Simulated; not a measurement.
# An Al vacancy in corundum Al2O3, 119 atoms, charge −3, part 4 of 4

unnamed code, PAW. The steps go on from the part before.

### 5 HSE06 on the same atoms

in.yaml reads:

```yaml
crystal:
  lattice:
    - [9.547862, 0.000000, 0.000000]
    - [-4.773931, 8.268691, 0.000000]
    - [0.000000, 0.000000, 13.013576]
  atoms:
    - { symbol: Al, position: [0.338610, 0.168264, 0.186671] }
    - { symbol: Al, position: [0.335055, 0.671882, 0.184574] }
    - { symbol: Al, position: [0.835867, 0.171753, 0.191039] }
    - { symbol: Al, position: [0.846560, 0.678627, 0.178298] }
    - { symbol: Al, position: [0.169591, 0.335345, 0.018192] }
    - { symbol: Al, position: [0.169466, 0.835695, 0.018308] }
    - { symbol: Al, position: [0.669372, 0.337407, 0.021621] }
    - { symbol: Al, position: [0.667373, 0.837236, 0.018897] }
    - { symbol: Al, position: [0.190859, 0.347273, 0.315298] }
    - { symbol: Al, position: [0.168153, 0.832806, 0.314756] }
    - { symbol: Al, position: [0.610241, 0.424460, 0.338874] }
    - { symbol: Al, position: [0.657553, 0.816787, 0.313709] }
    - { symbol: Al, position: [0.163165, 0.334785, 0.516414] }
    - { symbol: Al, position: [0.164142, 0.827267, 0.516894] }
    - { symbol: Al, position: [0.658952, 0.318830, 0.518685] }
    - { symbol: Al, position: [0.662932, 0.826452, 0.514546] }
    - { symbol: Al, position: [0.998200, 0.000898, 0.350738] }
    - { symbol: Al, position: [0.982892, 0.486721, 0.348819] }
    - { symbol: Al, position: [0.509095, 0.015330, 0.352112] }
    - { symbol: Al, position: [0.003672, 0.007122, 0.148992] }
    - { symbol: Al, position: [0.001980, 0.498175, 0.148848] }
    - { symbol: Al, position: [0.503100, 0.005937, 0.151606] }
    - { symbol: Al, position: [0.502649, 0.508726, 0.152850] }
    - { symbol: Al, position: [0.996956, 0.997418, 0.648054] }
    - { symbol: Al, position: [0.996847, 0.497374, 0.648574] }
    - { symbol: Al, position: [0.498240, 0.994118, 0.648282] }
    - { symbol: Al, position: [0.496300, 0.494792, 0.644712] }
    - { symbol: Al, position: [0.000962, 0.000861, 0.851859] }
    - { symbol: Al, position: [0.999874, 0.499747, 0.852233] }
    - { symbol: Al, position: [0.499623, 0.999505, 0.852530] }
    - { symbol: Al, position: [0.499821, 0.500385, 0.850702] }
    - { symbol: Al, position: [0.332490, 0.163914, 0.687323] }
    - { symbol: Al, position: [0.330618, 0.662953, 0.682773] }
    - { symbol: Al, position: [0.831297, 0.164356, 0.685035] }
    - { symbol: Al, position: [0.829797, 0.663245, 0.684830] }
    - { symbol: Al, position: [0.319862, 0.156177, 0.485832] }
    - { symbol: Al, position: [0.330334, 0.660964, 0.475360] }
    - { symbol: Al, position: [0.830693, 0.160429, 0.481600] }
    - { symbol: Al, position: [0.831570, 0.668262, 0.482010] }
    - { symbol: Al, position: [0.336034, 0.169189, 0.982577] }
    - { symbol: Al, position: [0.334776, 0.667891, 0.981534] }
    - { symbol: Al, position: [0.835190, 0.169030, 0.983612] }
    - { symbol: Al, position: [0.832644, 0.668134, 0.978565] }
    - { symbol: Al, position: [0.165983, 0.332661, 0.814400] }
    - { symbol: Al, position: [0.165153, 0.831720, 0.814685] }
    - { symbol: Al, position: [0.665744, 0.331685, 0.815847] }
    - { symbol: Al, position: [0.666215, 0.832838, 0.814272] }
    - { symbol: O, position: [0.153706, 0.000028, 0.249317] }
    - { symbol: O, position: [0.161052, 0.503446, 0.248230] }
    - { symbol: O, position: [0.655691, 0.001638, 0.251253] }
    - { symbol: O, position: [0.669269, 0.517941, 0.226801] }
    - { symbol: O, position: [0.335087, 0.015533, 0.081621] }
    - { symbol: O, position: [0.335279, 0.515950, 0.079386] }
    - { symbol: O, position: [0.835459, 0.016970, 0.082778] }
    - { symbol: O, position: [0.843289, 0.520661, 0.076228] }
    - { symbol: O, position: [0.008067, 0.158994, 0.250063] }
    - { symbol: O, position: [0.003547, 0.656986, 0.247659] }
    - { symbol: O, position: [0.496670, 0.151989, 0.251364] }
    - { symbol: O, position: [0.502943, 0.665733, 0.236426] }
    - { symbol: O, position: [0.359123, 0.346712, 0.248349] }
    - { symbol: O, position: [0.347012, 0.848919, 0.249166] }
    - { symbol: O, position: [0.860646, 0.353271, 0.244673] }
    - { symbol: O, position: [0.850331, 0.851793, 0.247319] }
    - { symbol: O, position: [0.182167, 0.168482, 0.081525] }
    - { symbol: O, position: [0.181193, 0.668116, 0.081584] }
    - { symbol: O, position: [0.682841, 0.169688, 0.082899] }
    - { symbol: O, position: [0.684763, 0.672847, 0.075401] }
    - { symbol: O, position: [0.175030, 0.006272, 0.585267] }
    - { symbol: O, position: [0.175626, 0.511303, 0.587081] }
    - { symbol: O, position: [0.679309, 0.005408, 0.587720] }
    - { symbol: O, position: [0.679299, 0.509463, 0.586327] }
    - { symbol: O, position: [0.162277, 0.176387, 0.418083] }
    - { symbol: O, position: [0.157803, 0.674097, 0.416235] }
    - { symbol: O, position: [0.662762, 0.167840, 0.430342] }
    - { symbol: O, position: [0.672502, 0.678765, 0.414316] }
    - { symbol: O, position: [0.003146, 0.329519, 0.419238] }
    - { symbol: O, position: [0.013384, 0.833657, 0.417007] }
    - { symbol: O, position: [0.498372, 0.315551, 0.437914] }
    - { symbol: O, position: [0.511417, 0.830474, 0.415442] }
    - { symbol: O, position: [0.014219, 0.180799, 0.915783] }
    - { symbol: O, position: [0.014570, 0.682433, 0.914742] }
    - { symbol: O, position: [0.514224, 0.180205, 0.916181] }
    - { symbol: O, position: [0.513796, 0.681834, 0.914449] }
    - { symbol: O, position: [0.998117, 0.344813, 0.751234] }
    - { symbol: O, position: [0.998137, 0.844680, 0.749868] }
    - { symbol: O, position: [0.498794, 0.345524, 0.751322] }
    - { symbol: O, position: [0.497299, 0.844063, 0.750419] }
    - { symbol: O, position: [0.487400, 0.322460, 0.079898] }
    - { symbol: O, position: [0.486560, 0.827290, 0.078506] }
    - { symbol: O, position: [0.990327, 0.321403, 0.079458] }
    - { symbol: O, position: [0.991322, 0.827111, 0.080423] }
    - { symbol: O, position: [0.480493, 0.158559, 0.591396] }
    - { symbol: O, position: [0.483728, 0.662732, 0.583245] }
    - { symbol: O, position: [0.984474, 0.164534, 0.584651] }
    - { symbol: O, position: [0.983400, 0.663428, 0.583337] }
    - { symbol: O, position: [0.323173, 0.312015, 0.589108] }
    - { symbol: O, position: [0.330756, 0.815461, 0.583349] }
    - { symbol: O, position: [0.830145, 0.317205, 0.587322] }
    - { symbol: O, position: [0.830931, 0.816838, 0.584936] }
    - { symbol: O, position: [0.303812, 0.479879, 0.421724] }
    - { symbol: O, position: [0.316593, 0.981481, 0.418806] }
    - { symbol: O, position: [0.803731, 0.486188, 0.413741] }
    - { symbol: O, position: [0.818872, 0.982823, 0.417479] }
    - { symbol: O, position: [0.319551, 0.333374, 0.915049] }
    - { symbol: O, position: [0.318866, 0.832752, 0.915760] }
    - { symbol: O, position: [0.819804, 0.333392, 0.916109] }
    - { symbol: O, position: [0.821136, 0.835530, 0.913991] }
    - { symbol: O, position: [0.344725, 0.996640, 0.752028] }
    - { symbol: O, position: [0.346004, 0.498725, 0.749984] }
    - { symbol: O, position: [0.846981, 0.999350, 0.750419] }
    - { symbol: O, position: [0.846412, 0.499101, 0.751142] }
    - { symbol: O, position: [0.151189, 0.150064, 0.751256] }
    - { symbol: O, position: [0.151490, 0.651785, 0.750189] }
    - { symbol: O, position: [0.652071, 0.150365, 0.751789] }
    - { symbol: O, position: [0.651481, 0.652032, 0.749978] }
    - { symbol: O, position: [0.167799, 0.487722, 0.914965] }
    - { symbol: O, position: [0.168144, 0.987751, 0.915975] }
    - { symbol: O, position: [0.667028, 0.486642, 0.914437] }
    - { symbol: O, position: [0.668487, 0.987950, 0.915846] }
  symmetry: { detect: false }
kpoints:
  mp_grid: { grid: [1, 1, 1], shift: [0.25, 0.25, 0.25] }
hamiltonian:
  xc: hse06
total_charge: -3
scf:
  occupations: { method: fermi_dirac, width: 0.01 }
output:
  forces: true
  eigenvalues: true
  populations: true
  charged_corrections: { epsilon: 10 }
  eigenstates: { kpoints: [[0.25, 0.25, 0.25]], e_range: [-6.0, 6.0], localisation: true }
  write_density: true
  write_potential: true
  elf: true
  volumetric_format: npy
```

The run is started by

```bash
dft run in.yaml --threads 4 --pin off --max-ram 42750MiB --runs-dir r --events-out ev --progress --plain --backend cuda --devices 0, --max-vram 37GiB
```

Output:

```text
Pseudopotentials: kind: paw
Functional definition: HSE06
  parameter a = 0.25
  parameter omega = 0.11/bohr
  exchange = pbe_x - a*pbe_x_sr(omega) + a*exact_x_sr(omega)
  correlation = pbe_c
Crystal: 119 atoms, lattice volume = 1027.400 Å³
Basis set: ecut = 420 eV, 20023 PW (Γ), exchange–correlation on 128×128×180 points (8 copies of the dense FFT grid, shifted against one another)
Bands: 407, of which v1, the nominal top of the filled ones, is band 288 counted from 1 (287 counted from 0)
Symmetry: 1 space group operations
k-points: 1
Non-local potential: Al, projectors of the file, l = 0: 2, l = 1: 2, l = 2: 1
Non-local potential: O, projectors of the file, l = 0: 2, l = 1: 2, l = 2: 1
PAW form: soft (Blöchl's): semilocal exchange-correlation on the pseudo side does not see the compensation charge
PAW frozen core: Al, regenerated for the run's functional, and the local potential with it (the file was generated under x = pbe(κ = 0.804, μ = 0.2195149727645171), c = pbe(β = 0.06672455060314922))
PAW frozen core: O, regenerated for the run's functional, and the local potential with it (the file was generated under x = pbe(κ = 0.804, μ = 0.2195149727645171), c = pbe(β = 0.06672455060314922))
PAW one-centre angular grid: Al, 110 points (default); XC on 64 Gauss nodes
PAW one-centre angular grid: O, 110 points (default); XC on 96 Gauss nodes
Initial density: superposition of atomic densities (neutral atoms scaled as one to the charged cell's electrons: chi_scale 0, normalization atom), corrected by the library's trained network
Initial wavefunctions: pseudopotential atomic-orbital guess
Functional: x = pbe(κ = 0.804, μ = 0.2195149727645171), c = pbe(β = 0.06672455060314922), warm-up for x = pbe(κ = 0.804, μ = 0.2195149727645171) + 0.25 (exact − pbe) at short range (hse, ω = 0.20786987370883472 Å⁻¹), c = pbe(β = 0.06672455060314922); HSE06 as pw.x's `hse` composes it (authors' and Libxc's form: `xc: wpbeh`)
SCF iter   1: F=—  HF=-66260.133002 eV  |F-HF|=—  |Δ(HF+E_count)|=         —  Δρ=1.11e-2  dr2=1.15e0  ethr=1.77e-3  ⟨swp⟩=13.0  Hψ=2478  notcnv=0
preconditioner: auto → none  [insulator: Δε(μ)=6.546 eV  Ē_g=17.410 eV  σ=0.010 eV  W_gap=1.00  n_scr=262 (ndim 8)  ℏωp=27.8 eV  f_vac=0.000  D(μ)=0.00/eV (n_scr^D=0)]
iter 2 solved again at ethr=1.39e-5 eV; its pass at ethr=1.99e-4 eV (dr2=7.99e-2 eV) is discarded
SCF iter   2: F=—  HF=-66259.829720 eV  |F-HF|=—  |Δ(HF+E_count)|=   3.03e-1  Δρ=1.72e-3  dr2=7.55e-2  ethr=1.39e-5  ⟨swp⟩=9.0  Hψ=2180  notcnv=0  defer=22
SCF iter   3: F=—  HF=-66259.818284 eV  |F-HF|=—  |Δ(HF+E_count)|=   1.14e-2  Δρ=7.41e-4  dr2=1.30e-2  ethr=1.31e-5  ⟨swp⟩=13.0  Hψ=1260  notcnv=0  defer=15
SCF iter   4: F=-66259.816202 eV  HF=-66259.816265 eV  |F-HF|=6.30e-5  |Δ(HF+E_count)|=   2.02e-3  Δρ=1.69e-4  dr2=1.41e-4  ethr=2.26e-6  ⟨swp⟩=10.0  Hψ=1382  notcnv=0  defer=29
SCF 1 stopped early in 4 iterations: F = -66259.816202 eV  dr2 = 1.41e-4
Initial density: handed on by an earlier stage of this run
Initial wavefunctions: those handed on with the density
Functional: x = pbe(κ = 0.804, μ = 0.2195149727645171) + 0.25 (exact − pbe) at short range (hse, ω = 0.20786987370883472 Å⁻¹), c = pbe(β = 0.06672455060314922); HSE06 as pw.x's `hse` composes it (authors' and Libxc's form: `xc: wpbeh`)
Exchange kernel: α = 0.2500, screened, ω = 0.2079 Å⁻¹, Wigner–Seitz truncation, v(0) = 896.8962 eV·Å³, q-mesh 1×1×1, nearest image of the exchange supercell L = 9.55 Å, pair-density grid 48×48×64, without the augmentation charges, whose exchange is taken in its separable form (sized by the pseudopotential files, 60×60×90 at the most)
Frozen-core exchange: fock
SCF iter   1: F=—  HF=-66276.362660 eV  |F-HF|=—  |Δ(HF+E_count)|=         —  Δρ=7.64e-3  dr2=3.15e-1  ethr=2.45e-7  ⟨swp⟩=17.0  Hψ=2546  notcnv=0
preconditioner: auto → none  [insulator: Δε(μ)=8.294 eV  Ē_g=20.023 eV  σ=0.010 eV  W_gap=1.00  n_scr=262 (ndim 8)  ℏωp=27.8 eV  f_vac=0.000  D(μ)=0.00/eV (n_scr^D=0)]
SCF iter   2: F=—  HF=-66276.243332 eV  |F-HF|=—  |Δ(HF+E_count)|=   1.19e-1  Δρ=3.69e-3  dr2=6.92e-2  ethr=2.45e-7  ⟨swp⟩=6.0  Hψ=1728  notcnv=0
SCF iter   3: F=—  HF=-66276.408787 eV  |F-HF|=—  |Δ(HF+E_count)|=   1.65e-1  Δρ=1.36e-3  dr2=2.28e-2  ethr=2.45e-7  ⟨swp⟩=8.0  Hψ=1733  notcnv=0
SCF iter   4: F=—  HF=-66276.404589 eV  |F-HF|=—  |Δ(HF+E_count)|=   4.20e-3  Δρ=8.38e-4  dr2=9.55e-3  ethr=2.45e-7  ⟨swp⟩=7.0  Hψ=1709  notcnv=0
SCF iter   5: F=—  HF=-66276.401772 eV  |F-HF|=—  |Δ(HF+E_count)|=   2.82e-3  Δρ=1.61e-4  dr2=4.38e-4  ethr=2.45e-7  ⟨swp⟩=6.0  Hψ=1351  notcnv=0
SCF iter   6: F=-66276.402902 eV  HF=-66276.402937 eV  |F-HF|=3.51e-5  |Δ(HF+E_count)|=   1.16e-3  Δρ=7.87e-5  dr2=6.13e-5  ethr=5.69e-8  ⟨swp⟩=8.0  Hψ=1257  notcnv=0
SCF 2 stopped early in 6 iterations: F = -66276.402902 eV  dr2 = 6.13e-5
  Residual-converged pass: ⟨swp⟩=4.0  Hψ=1143  notcnv=0  max |occ|·‖R‖ = 4.1e-6 eV (tolerance 6.7e-6 eV)  dr2=6.15e-5  dr2_onsite=3.12e-6  max |Δocc| = 0.0e0
hybrid outer 1: dexx = +1.908e-1 eV, tail = 3.09e-4 eV
SCF iter   1: F=—  HF=-66276.402056 eV  |F-HF|=—  |Δ(HF+E_count)|=         —  Δρ=4.84e-5  dr2=2.17e-5  ethr=2.69e-7  ⟨swp⟩=11.0  Hψ=1140  notcnv=0
preconditioner: auto → none  [insulator: Δε(μ)=8.279 eV  Ē_g=20.014 eV  σ=0.010 eV  W_gap=1.00  n_scr=262 (ndim 8)  ℏωp=27.8 eV  f_vac=0.000  D(μ)=0.00/eV (n_scr^D=0)]
SCF iter   2: F=—  HF=-66276.402053 eV  |F-HF|=—  |Δ(HF+E_count)|=   3.05e-6  Δρ=1.55e-5  dr2=9.27e-7  ethr=3.27e-9  ⟨swp⟩=3.0  Hψ=946  notcnv=0
SCF iter   3: F=—  HF=-66276.402056 eV  |F-HF|=—  |Δ(HF+E_count)|=   2.43e-6  Δρ=9.44e-6  dr2=5.82e-7  ethr=1.20e-10  ⟨swp⟩=10.0  Hψ=1455  notcnv=0  defer=7
SCF iter   4: F=—  HF=-66276.402056 eV  |F-HF|=—  |Δ(HF+E_count)|=   7.11e-8  Δρ=4.28e-6  dr2=1.40e-7  ethr=9.79e-11  ⟨swp⟩=5.0  Hψ=903  notcnv=0
SCF iter   5: F=-66276.402055 eV  HF=-66276.402055 eV  |F-HF|=9.75e-10  |Δ(HF+E_count)|=   3.27e-8  Δρ=9.67e-7  dr2=7.86e-9  ethr=2.12e-11  ⟨swp⟩=5.0  Hψ=796  notcnv=0
SCF 3 converged in 5 iterations: F = -66276.402055 eV  dr2 = 7.86e-9
  Residual-converged pass: ⟨swp⟩=3.0  Hψ=696  notcnv=0  max |occ|·‖R‖ = 2.9e-6 eV (tolerance 3.4e-6 eV)  dr2=7.52e-9  dr2_onsite=3.34e-10  max |Δocc| = 0.0e0
[... from here the SCF cycle lines were not kept, up to the last twenty ...]
hybrid outer 2: dexx = +2.445e-6 eV, tail = 4.37e-8 eV, Δε = 4.38e-3 eV (about 6.52e-5 eV left of the loop's levels), ΔF = 4.26e-3 eV/Å (tail 3.10e-4)
NSCF: frozen V_eff on 1 k-points
hybrid SCF converged: 2 outer / 11 inner (+4 warm-up), last move |dexx| = 2.45e-6 eV, tail = 4.37e-8 eV
Stability not checked: this state was not tested for a lower state beside it, because the functional holds exact exchange (a hybrid, or Hartree-Fock), whose exchange loop this test does not read (fock_operator; see scf.lower_state_search)
Free energy (F): -66276.402056 eV
Harris-Foulkes:  -66276.402056 eV  (|F-HF|=9.75e-10)
Internal energy: -66276.402056 eV  (E = F + TS)
E sigma→0 (E₀):  -66276.402056 eV
Fermi energy:    11.054436 eV
--- Per-component energies (eV) ---
  E_band       = -356.441373
  E_kinetic    = 14297.649449
  E_local      = -24189.528911  (includes V_loc(G=0)·N_el)
  E_nonlocal   = 3798.917454
  E_hartree    = 8999.487701
  E_xc         = -5922.534225
  E_vxc        = -6690.436577  (∫ρ·V_xc dr)
  E_exx        = -1637.290964  (= α·E_x^exact, valence–valence)
  E_paw        = -33211.957358  (= ΣΔE_a)
  E_vpaw       = -2297.618246  (= ΣTr[D̂ρ^β])
  E_aug_tail   = 0.181090  (compensation charges beyond the density's cutoff)
  E_ewald      = -28407.298970
  E_core_change = -4.027370  (= ΣΔE_core)
  E_smearing   = -0.000000  (= −TS)
  E_closure    = 0.000048  (closes the sum)
  E_deformation_potential = -55.018635  (in the stress; not in F)
  Σ components = -66276.402056   (vs F -66276.402056, Δ=0.00e0)
--- Forces (eV/Å), atoms counted from 1 ---
  atom   1  Al     0.03559735     0.03786874     0.02151911
  atom   2  Al     0.03213642    -0.00219669     0.01335740
[... 6 atoms left out ...]
  atom   9  Al     0.06700902     0.05674171     0.04433454
[... 1 atom left out ...]
  atom  11  Al     0.06841302     0.05656835     0.11642992
  atom  12  Al    -0.02594496    -0.04944055     0.02099845
[... 10 atoms left out ...]
  atom  23  Al     0.02573581     0.02140609     0.08764536
[... 27 atoms left out ...]
  atom  51  O     -0.07873554    -0.01991731     0.17509705
[... 6 atoms left out ...]
  atom  58  O     -0.08750261    -0.15972461    -0.09779886
  atom  59  O     -0.06371998     0.06624224    -0.06440931
  atom  60  O     -0.04316529    -0.10192858    -0.09835749
[... 1 atom left out ...]
  atom  62  O      0.23384520     0.02949705    -0.08147162
[... 12 atoms left out ...]
  atom  75  O      0.09862594     0.13541608     0.08833573
[... 2 atoms left out ...]
  atom  78  O      0.14002375     0.02488641    -0.16746932
[... 21 atoms left out ...]
  atom 100  O     -0.23820456    -0.01997415     0.08703310
[... 19 atoms left out ...]
  max |Σ_I F_I| component: 3.44e-5 eV/Å
--- Charged-cell corrections in eV (Makov–Payne, q = -3.000 e, ε = 10.000) ---
  F (periodic)     = -66276.402056  (uncorrected; the corrections below are reported, never added to it)
  E_corr1          = +1.740579  (monopole, q²α_M/2εL)
  F Makov-Payne    = -66274.661476  (F + E_corr1; no measured alignment; for a localised charge, not one spread in a band: unchecked)
--- Band table (eV) ---
[... 1 line left out ...]
--- Löwdin populations: 119 sites ---
  site symbol       q [e]
     0     Al      1.6859
     1     Al      1.6744
[... 6 atoms left out ...]
     8     Al      1.6604
[... 2 atoms left out ...]
    11     Al      1.6710
[... 10 atoms left out ...]
    22     Al      1.6736
[... 27 atoms left out ...]
    50      O      6.8946
[... 7 atoms left out ...]
    58      O      6.8839
    59      O      6.8492
[... 14 atoms left out ...]
    74      O      6.8525
[... 2 atoms left out ...]
    77      O      6.8908
[... 21 atoms left out ...]
    99      O      6.8849
[... 19 atoms left out ...]
  spilling = 0.008482 (of n_electrons = 576.000000)
```

Run time: 42 s. Hardware: 1 × NVIDIA H100 80GB HBM3 with 4 threads of AMD EPYC 7R13, shared host; peak host memory 3.3 GiB.

Spacing of the frontier levels at the single k point (¼, ¼, ¼): 8.28 eV (6.916 to 15.193 eV).

The states next to the gap (eigenstates.tsv), from the top filled level:

```
level (eV)  spin  filling  atoms sharing it  main element  its share  largest atom
     -0.58  both     2.00              14.1             O       0.94    O75 (0.17)
     -0.42  both     2.00              14.1             O       0.95    O58 (0.16)
     -0.35  both     2.00               5.6             O       0.95    O74 (0.40)
     -0.30  both     2.00               8.8             O       0.95    O59 (0.24)
     -0.24  both     2.00               9.0             O       0.95    O59 (0.21)
      0.00  both     2.00               7.3             O       0.95   O100 (0.29)
      8.28  both     0.00             105.4             O       0.64             –
      8.82  both     0.00              26.6             O       0.61   Al11 (0.16)
```

Density in a lattice plane of the grid's cell (edges 9.55 and 13.01 Å, at 0.499 of the third edge), which holds Al and O.

Values in e/Å³, 12 rows by 8 columns:
```
0.11 3.42 0.95 0.10 0.11 3.20 1.02 0.10
0.05 0.22 0.16 0.29 0.05 0.23 0.16 0.28
0.20 0.13 0.48 5.85 0.20 0.14 0.49 5.77
0.05 0.30 0.17 0.26 0.05 0.22 0.15 0.28
0.11 3.68 0.73 0.10 0.10 3.69 0.85 0.11
0.03 0.12 0.38 0.31 0.02 0.15 0.22 0.14
0.12 0.10 1.29 1.79 0.04 0.06 1.09 3.12
0.06 0.30 0.11 0.13 0.04 0.09 0.15 0.21
0.21 5.87 0.46 0.18 0.14 4.26 0.66 0.13
0.05 0.28 0.14 0.19 0.05 0.47 0.20 0.20
0.12 0.11 0.93 3.58 0.12 0.11 0.74 4.17
0.03 0.15 0.23 0.18 0.03 0.14 0.23 0.21
```
Columns run along the first of these edges and rows up along the second, over one cell in 8 and 12 even steps from the bottom left corner. Atoms in the plane (fractional): Al at (0.02, 0.35), Al at (0.01, 0.15), Al at (0.51, 0.15), Al at (0.99, 0.65), Al at (0.49, 0.64), Al at (1.00, 0.85), Al at (0.50, 0.85), O at (0.15, 0.25), O at (0.67, 0.24), O at (0.32, 0.44), O at (0.83, 0.42), O at (0.18, 0.92), O at (0.68, 0.91), O at (0.35, 0.75), O at (0.84, 0.75), O at (0.32, 0.08), O at (0.83, 0.08), O at (0.66, 0.58).

ELF in the same plane.

Ten even steps from '0' (0.01) to '9' (0.85):
```
049893000039993000
069594000069595000
005860110006861110
010017996000006995
110039386110039386
000006995010006995
017871010005760110
079494000079594000
038981000049893000
000116840001422410
000078593000049893
000059992000059596
001103520000017850
069971121017960001
168493011059494001
069971001059892000
001105740002313750
000049697000039697
000039894000039895
001312520000312520
```
Columns run along the first of these edges and rows up along the second, over one cell in 18 and 20 even steps from the bottom left corner. Atoms in the plane (fractional): Al at (0.02, 0.35), Al at (0.01, 0.15), Al at (0.51, 0.15), Al at (0.99, 0.65), Al at (0.49, 0.64), Al at (1.00, 0.85), Al at (0.50, 0.85), O at (0.15, 0.25), O at (0.67, 0.24), O at (0.32, 0.44), O at (0.83, 0.42), O at (0.18, 0.92), O at (0.68, 0.91), O at (0.35, 0.75), O at (0.84, 0.75), O at (0.32, 0.08), O at (0.83, 0.08), O at (0.66, 0.58).

Both are smooth fields of the valence electrons: close to the nuclei they are not physical.

Maxima of ELF outside the ion cores: 0.87 on the O–Al line, 0.7 Å from O; 0.87 beside O, off the lines to its neighbours, 0.7 Å from O; 0.86 in the shell around O, 0.6 Å from O.

### 6 What came out

What follows sums up all 4 parts.

| level | time | top filled to lowest empty (eV) |
| --- | --- | --- |
| PBEsol, relaxation | 10 s (GPU) | 6.07 |
| HSE06 | 34 s (GPU) | 8.10 |
| HSE06, at the band's top | 42 s (GPU) | 8.28 |

| quantity | value |
| --- | --- |
| relaxation | 5 recorded steps, 6.06 eV gained |
| largest shift | 0.24 Å (Al23) |
| barrier forwards, backwards | 1.63, 1.63 eV |
| jump | Al by 2.43 Å |
| band iterations | 22 |
| top less start by HSE06 | 1.61 eV |

Relaxation gains 6.06 eV, with shifts up to 0.24 Å (Al23). The PBEsol barrier is 1.63 eV forwards and 1.63 eV back, about 63 times kT at 300 K, without charge corrections. The cell's size and k points aren't converged for it. The program's check left the order of the top open. On the same two geometries HSE06 gives 1.61 eV. At the same k points, PBEsol gives a spacing 2.03 eV smaller than the 8.10 eV of HSE06. In a defect cell this spacing can involve defect levels, so it need not be the gap.
